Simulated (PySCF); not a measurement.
# One shape, several levels: C2H8OSi2 (SMILES C=C[SiH2]O[SiH3])

Aim: a comparison of 6 runs (HF/def2-SVP, B3LYP/6-31G*, PBE0/def2-SVP, TPSS/6-311G**, BLYP/def2-SVPD) of C2H8OSi2. The job is set up through a Python script.

Program for the calculation: PySCF 2.14.0.

1 further run of the same task is left out (set aside as unsound or not needed).

### 1 The structure to begin with

The species is C2H8OSi2 (13 atoms), meant as a singlet with charge 0. As SMILES, `C=C[SiH2]O[SiH3]`. Geometry: relaxed at PBE0-D4/def2-TZVP. This is one conformer, not always the lowest.

Bond lengths: C1–C2 1.330 Å, C2–Si3 1.853 Å, Si3–O4 1.636 Å, O4–Si5 1.633 Å, C1–H6 1.086 Å, C1–H7 1.086 Å, C2–H8 1.090 Å, Si3–H9 1.490 Å, Si3–H10 1.486 Å, Si5–H11 1.484 Å, Si5–H12 1.487 Å, Si5–H13 1.486 Å. Some angles: C1–C2–Si3 123.1°, C2–Si3–O4 109.7°, Si3–O4–Si5 145.9°, C1–C2–H8 118.3°, Si3–C2–H8 118.6°, C2–C1–H6 122.3°, C2–C1–H7 121.6°, C2–Si3–H9 110.0°, C2–Si3–H10 110.6°, O4–Si3–H9 109.7°.

### 2 Energy and gradient at HF/def2-SVP (run 1)

File calc.py:

```python
# C=C[SiH2]O[SiH3]
from pyscf import gto

mol = gto.M(
    atom='''
C    0.341300   1.849600  -1.000900
C   -0.128000   0.804400  -1.676300
Si  -0.734600  -0.742100  -0.855000
O   -0.577400  -0.604100   0.767400
Si   0.364600  -0.912100   2.065100
H    0.696200   2.748600  -1.496900
H    0.387700   1.851700   0.084400
H   -0.154600   0.861300  -2.764200
H    0.046300  -1.915400  -1.337300
H   -2.169000  -0.971600  -1.166800
H   -0.483700  -1.432600   3.165400
H    1.406900  -1.915900   1.722700
H    1.024800   0.343700   2.507300
''',
    basis='def2-svp',
    verbose=4,
    max_memory=1860,
    charge=0,
)

mf = mol.RHF()
mf.conv_tol = 1e-10
mf.kernel()
if not mf.converged:
    mf = mf.newton().run(mf.mo_coeff, mf.mo_occ)

etot = mf.e_tot
print('Final energy', etot)
grad = mf.nuc_grad_method().kernel()
dip = mf.dip_moment()
pop, q = mf.mulliken_pop()
```

On the command line:

```console
OMP_NUM_THREADS=1 python calc.py
```

Log:

```text
PySCF version 2.14.0

[... 67 lines left out ...]
converged SCF energy = -732.886296645498
Final energy -732.8862966454979
[... 11 lines left out ...]
Dipole moment(X, Y, Z, Debye):  0.65133,  0.47551, -0.32354
[... 93 lines left out ...]
pop of  7 H 2pz           0.01859
pop of  8 H 1s            0.75529
pop of  8 H 2s            0.40898
pop of  8 H 2px           0.00305
pop of  8 H 2py           0.00640
pop of  8 H 2pz           0.00133
pop of  9 H 1s            0.75419
pop of  9 H 2s            0.40976
pop of  9 H 2px           0.00940
pop of  9 H 2py           0.00078
pop of  9 H 2pz           0.00064
pop of  10 H 1s           0.75242
pop of  10 H 2s           0.40898
pop of  10 H 2px          0.00353
pop of  10 H 2py          0.00172
pop of  10 H 2pz          0.00561
pop of  11 H 1s           0.75299
pop of  11 H 2s           0.40776
pop of  11 H 2px          0.00518
pop of  11 H 2py          0.00486
pop of  11 H 2pz          0.00080
pop of  12 H 1s           0.75375
pop of  12 H 2s           0.41479
pop of  12 H 2px          0.00235
pop of  12 H 2py          0.00718
pop of  12 H 2pz          0.00125
 ** Mulliken atomic charges  **
charge of    0C =     -0.04262
charge of    1C =     -0.42118
charge of    2Si =      1.04651
charge of    3O =     -0.81722
charge of    4Si =      0.92104
charge of    5H =      0.06153
charge of    6H =      0.06289
charge of    7H =      0.06203
charge of    8H =     -0.17504
charge of    9H =     -0.17477
charge of   10H =     -0.17226
charge of   11H =     -0.17158
charge of   12H =     -0.17933
```

It took 17 s on 1 thread of Intel Xeon at 2.70GHz, shared host; peak memory 0.3 GiB.

### 3 Energy and forces at B3LYP/6-31G(d) (spherical functions) (run 2)

File calc.py:

```python
# C=C[SiH2]O[SiH3]
import pyscf.grad
from pyscf import gto, dft

mol = gto.M(
    atom='''
C      0.644964     3.495237    -1.891427
C     -0.241885     1.520096    -3.167748
Si    -1.388193    -1.402366    -1.615716
O     -1.091128    -1.141584     1.450176
Si     0.688994    -1.723619     3.902473
H      1.315627     5.194101    -2.828731
H      0.732647     3.499206     0.159493
H     -0.292152     1.627621    -5.223581
H      0.087494    -3.619581    -2.527131
H     -4.098816    -1.836058    -2.204932
H     -0.914061    -2.707222     5.981739
H      2.658656    -3.620526     3.255431
H      1.936591     0.649499     4.738110
''',
    charge=0,
    basis='6-31g*',
    unit='bohr',
    max_memory=1860,
    verbose=4,
)

mf = dft.RKS(mol, xc='b3lyp')
mf.conv_tol = 1e-10
mf.grids.level = 5
mf.kernel()
if not mf.converged:
    mf = mf.newton().run(mf.mo_coeff, mf.mo_occ)

e_final = mf.e_tot
print('E = %.10f Eh' % e_final)
grad = mf.Gradients().kernel()
mf.analyze()
```

On the command line:

```console
OMP_NUM_THREADS=1 python calc.py
```

Log:

```text
PySCF version 2.14.0

[... 96 lines left out ...]
Total Energy =                        -735.278542136251644
[... 10 lines left out ...]
MO #4   energy= -10.1889712027782  occ= 2
[... 8 lines left out ...]
MO #13  energy= -3.65226644706338  occ= 2
[... 8 lines left out ...]
MO #22  energy= -0.40530612315411  occ= 2
[... 8 lines left out ...]
MO #31  energy= 0.0592677392032859 occ= 0
[... 8 lines left out ...]
MO #40  energy= 0.183796060497998  occ= 0
[... 8 lines left out ...]
MO #49  energy= 0.432227739448879  occ= 0
[... 8 lines left out ...]
MO #58  energy= 0.680948327032415  occ= 0
[... 8 lines left out ...]
MO #67  energy= 0.972328225266901  occ= 0
[... 8 lines left out ...]
MO #76  energy= 1.18252106805911   occ= 0
[... 8 lines left out ...]
MO #85  energy= 1.91547281155669   occ= 0
[... 8 lines left out ...]
MO #94  energy= 2.74307384039076   occ= 0
[... 71 lines left out ...]
pop of  4 Si 3pz          0.59988
pop of  4 Si 4px          0.01476
pop of  4 Si 4py          0.01476
pop of  4 Si 4pz          0.01070
pop of  4 Si 3dxy         0.01500
pop of  4 Si 3dyz         0.00974
pop of  4 Si 3dz^2        0.01081
pop of  4 Si 3dxz         0.01215
pop of  4 Si 3dx2-y2      0.00392
pop of  5 H 1s            0.88213
pop of  5 H 2s            0.00853
pop of  6 H 1s            0.88280
pop of  6 H 2s            0.00868
pop of  7 H 1s            0.88055
pop of  7 H 2s            0.00770
pop of  8 H 1s            1.12498
pop of  8 H 2s            0.00315
pop of  9 H 1s            1.11535
pop of  9 H 2s            0.00312
pop of  10 H 1s           1.10673
pop of  10 H 2s           0.00291
pop of  11 H 1s           1.11426
pop of  11 H 2s           0.00289
pop of  12 H 1s           1.11376
pop of  12 H 2s           0.00274
 ** Mulliken atomic charges  **
charge of    0C =     -0.18833
charge of    1C =     -0.35800
charge of    2Si =      0.87277
charge of    3O =     -0.80929
charge of    4Si =      0.74314
charge of    5H =      0.10935
charge of    6H =      0.10851
charge of    7H =      0.11175
charge of    8H =     -0.12813
charge of    9H =     -0.11848
charge of   10H =     -0.10964
charge of   11H =     -0.11715
charge of   12H =     -0.11650
Dipole moment(X, Y, Z, Debye):  0.59696,  0.43466, -0.34628
```

Wall time 55 s (1 thread of Intel Xeon at 2.70GHz, shared host); peak memory 0.93 GiB.

Runs 3 to 4 aren't shown in full; the table further down has their settings and results.

### 4 Energy and gradient at TPSS/6-311G(d,p) (run 5)

File mol.xyz:

```xyz
13
C2H8OSi2
C      0.341300     1.849600    -1.000900
C     -0.128000     0.804400    -1.676300
Si    -0.734600    -0.742100    -0.855000
O     -0.577400    -0.604100     0.767400
Si     0.364600    -0.912100     2.065100
H      0.696200     2.748600    -1.496900
H      0.387700     1.851700     0.084400
H     -0.154600     0.861300    -2.764200
H      0.046300    -1.915400    -1.337300
H     -2.169000    -0.971600    -1.166800
H     -0.483700    -1.432600     3.165400
H      1.406900    -1.915900     1.722700
H      1.024800     0.343700     2.507300
```

File job.py:

```python
from pyscf import gto, dft

mol = gto.M(
    atom='mol.xyz',
    spin=0,
    max_memory=1860,
    verbose=4,
    basis='6-311g**',
)

mf = dft.RKS(mol)
mf.xc = 'tpss'
mf.grids.level = 5
mf.conv_tol = 1e-10
mf.kernel()
if not mf.converged:
    mf = mf.newton().run(mf.mo_coeff, mf.mo_occ)

e_tot = mf.e_tot
print('Final energy', e_tot)
grad = mf.nuc_grad_method().kernel()
mf.analyze()
```

On the command line:

```console
OMP_NUM_THREADS=1 python job.py
```

Log:

```text
PySCF version 2.14.0

[... 106 lines left out ...]
DFT Exchange-Correlation Energy =      -64.493161447174970
[... 15 lines left out ...]
MO #14  energy= -0.936310271287951 occ= 2
[... 13 lines left out ...]
MO #28  energy= -0.251303791145024 occ= 2
[... 13 lines left out ...]
MO #42  energy= 0.15349367557828   occ= 0
[... 13 lines left out ...]
MO #56  energy= 0.410638665257548  occ= 0
[... 13 lines left out ...]
MO #70  energy= 0.805510764154777  occ= 0
[... 13 lines left out ...]
MO #84  energy= 1.17805720354084   occ= 0
[... 13 lines left out ...]
MO #98  energy= 1.60619016001895   occ= 0
[... 13 lines left out ...]
MO #112 energy= 2.10082198990537   occ= 0
[... 13 lines left out ...]
MO #126 energy= 2.70653286036257   occ= 0
[... 13 lines left out ...]
MO #140 energy= 4.84142936287836   occ= 0
[... 13 lines left out ...]
MO #154 energy= 141.1209042029     occ= 0
[... 131 lines left out ...]
pop of  8 H 2pz           0.00051
pop of  9 H 1s            1.10932
pop of  9 H 2s            0.00449
pop of  9 H 3s            0.00131
pop of  9 H 2px           0.00403
pop of  9 H 2py           0.00013
pop of  9 H 2pz           0.00027
pop of  10 H 1s           1.10289
pop of  10 H 2s           0.00458
pop of  10 H 3s           0.00110
pop of  10 H 2px          0.00173
pop of  10 H 2py          0.00053
pop of  10 H 2pz          0.00221
pop of  11 H 1s           1.11216
pop of  11 H 2s           0.00435
pop of  11 H 3s           0.00126
pop of  11 H 2px          0.00200
pop of  11 H 2py          0.00197
pop of  11 H 2pz          0.00047
pop of  12 H 1s           1.11051
pop of  12 H 2s           0.00421
pop of  12 H 3s           0.00123
pop of  12 H 2px          0.00079
pop of  12 H 2py          0.00326
pop of  12 H 2pz          0.00039
 ** Mulliken atomic charges  **
charge of    0C =     -0.19805
charge of    1C =     -0.35923
charge of    2Si =      0.87093
charge of    3O =     -0.80131
charge of    4Si =      0.75252
charge of    5H =      0.11316
charge of    6H =      0.11068
charge of    7H =      0.11718
charge of    8H =     -0.13072
charge of    9H =     -0.11955
charge of   10H =     -0.11303
charge of   11H =     -0.12219
charge of   12H =     -0.12039
Dipole moment(X, Y, Z, Debye):  0.58571,  0.39859, -0.32035
```

Wall time 2.8 min (1 thread of Intel Xeon at 2.70GHz, shared host); peak memory 1.8 GiB.

### 5 Energy and forces at BLYP/def2-SVPD (run 6)

File calc.py:

```python
from pyscf import gto, dft

system = gto.M(
    atom='''
C    0.341300   1.849600  -1.000900
C   -0.128000   0.804400  -1.676300
Si  -0.734600  -0.742100  -0.855000
O   -0.577400  -0.604100   0.767400
Si   0.364600  -0.912100   2.065100
H    0.696200   2.748600  -1.496900
H    0.387700   1.851700   0.084400
H   -0.154600   0.861300  -2.764200
H    0.046300  -1.915400  -1.337300
H   -2.169000  -0.971600  -1.166800
H   -0.483700  -1.432600   3.165400
H    1.406900  -1.915900   1.722700
H    1.024800   0.343700   2.507300
''',
    verbose=3,
    max_memory=1860,
    basis='def2-svpd',
    charge=0,
    spin=0,
)

ks = dft.RKS(system, xc='blyp')
ks.grids.level = 5
ks.conv_tol = 1e-10
ks.kernel()
if not ks.converged:
    ks = ks.newton().run(ks.mo_coeff, ks.mo_occ)

energy = ks.e_tot
print('E(%s) = %.9f' % ('BLYP', energy))
grad = ks.nuc_grad_method().kernel()
ks.analyze()
```

On the command line:

```console
OMP_NUM_THREADS=1 python calc.py
```

Log:

```text
converged SCF energy = -734.91421112672
[... 19 lines left out ...]
MO #10  energy= -3.50813875288751  occ= 2
[... 14 lines left out ...]
MO #25  energy= -0.292914174348728 occ= 2
[... 14 lines left out ...]
MO #40  energy= 0.0780440136883912 occ= 0
[... 14 lines left out ...]
MO #55  energy= 0.218513662939422  occ= 0
[... 14 lines left out ...]
MO #70  energy= 0.332512910682912  occ= 0
[... 14 lines left out ...]
MO #85  energy= 0.451667845867161  occ= 0
[... 14 lines left out ...]
MO #100 energy= 0.618626787643665  occ= 0
[... 14 lines left out ...]
MO #115 energy= 0.911507328490897  occ= 0
[... 14 lines left out ...]
MO #130 energy= 1.18252263483009   occ= 0
[... 14 lines left out ...]
MO #145 energy= 1.76239994510238   occ= 0
[... 14 lines left out ...]
MO #160 energy= 2.20869973336668   occ= 0
[... 14 lines left out ...]
MO #175 energy= 3.23019854808002   occ= 0
[... 14 lines left out ...]
Dipole moment(X, Y, Z, Debye):  0.44217,  0.43756, -0.38441
```

It took 2.2 min on 1 thread of Intel Xeon at 2.70GHz, shared host; peak memory 2.4 GiB.

### 6 Overview of the runs

```
run                               level  integration grid  Cartesian functions  energy (Eh)  dipole moment (D)  HOMO energy (eV)  LUMO energy (eV)  wall time
  1                         HF/def2-SVP                 –                   no  -732.886297               0.87            -10.42              3.69       17 s
  2  B3LYP/6-31G* (spherical functions)                 5                   no  -735.278542               0.82             -7.47             -0.16       55 s
  3  B3LYP/6-31G* (Cartesian functions)                 5                  yes  -735.284687               0.82             -7.47             -0.16       57 s
  4                       PBE0/def2-SVP                 5                   no  -734.548373               0.78             -7.94             -0.28       53 s
  5                       TPSS/6-311G**                 5                   no  -735.413082               0.78             -6.84             -1.14    2.8 min
  6                      BLYP/def2-SVPD                 5                   no  -734.914211               0.73             -6.72             -1.36    2.2 min
```

### 7 Summary of results

```
                       quantity          value
            run 6: total energy  -734.91421 Eh
           run 6: dipole moment         0.73 D
             run 6: HOMO energy       -6.72 eV
             run 6: LUMO energy       -1.36 eV
           run 6: HOMO–LUMO gap        5.36 eV
run 6: largest force on an atom     1.390 eV/Å
```

**Reading.** The dipole moment (its size) runs from 0.73 D (BLYP/def2-SVPD) to 0.87 D (HF/def2-SVP). The two ends differ in method and basis. The HOMO–LUMO gap runs from 5.36 eV (BLYP/def2-SVPD) to 14.11 eV (HF/def2-SVP). Totals of different functionals can't be ranked against each other. All runs together took 8 min, the longest 2.8 min.
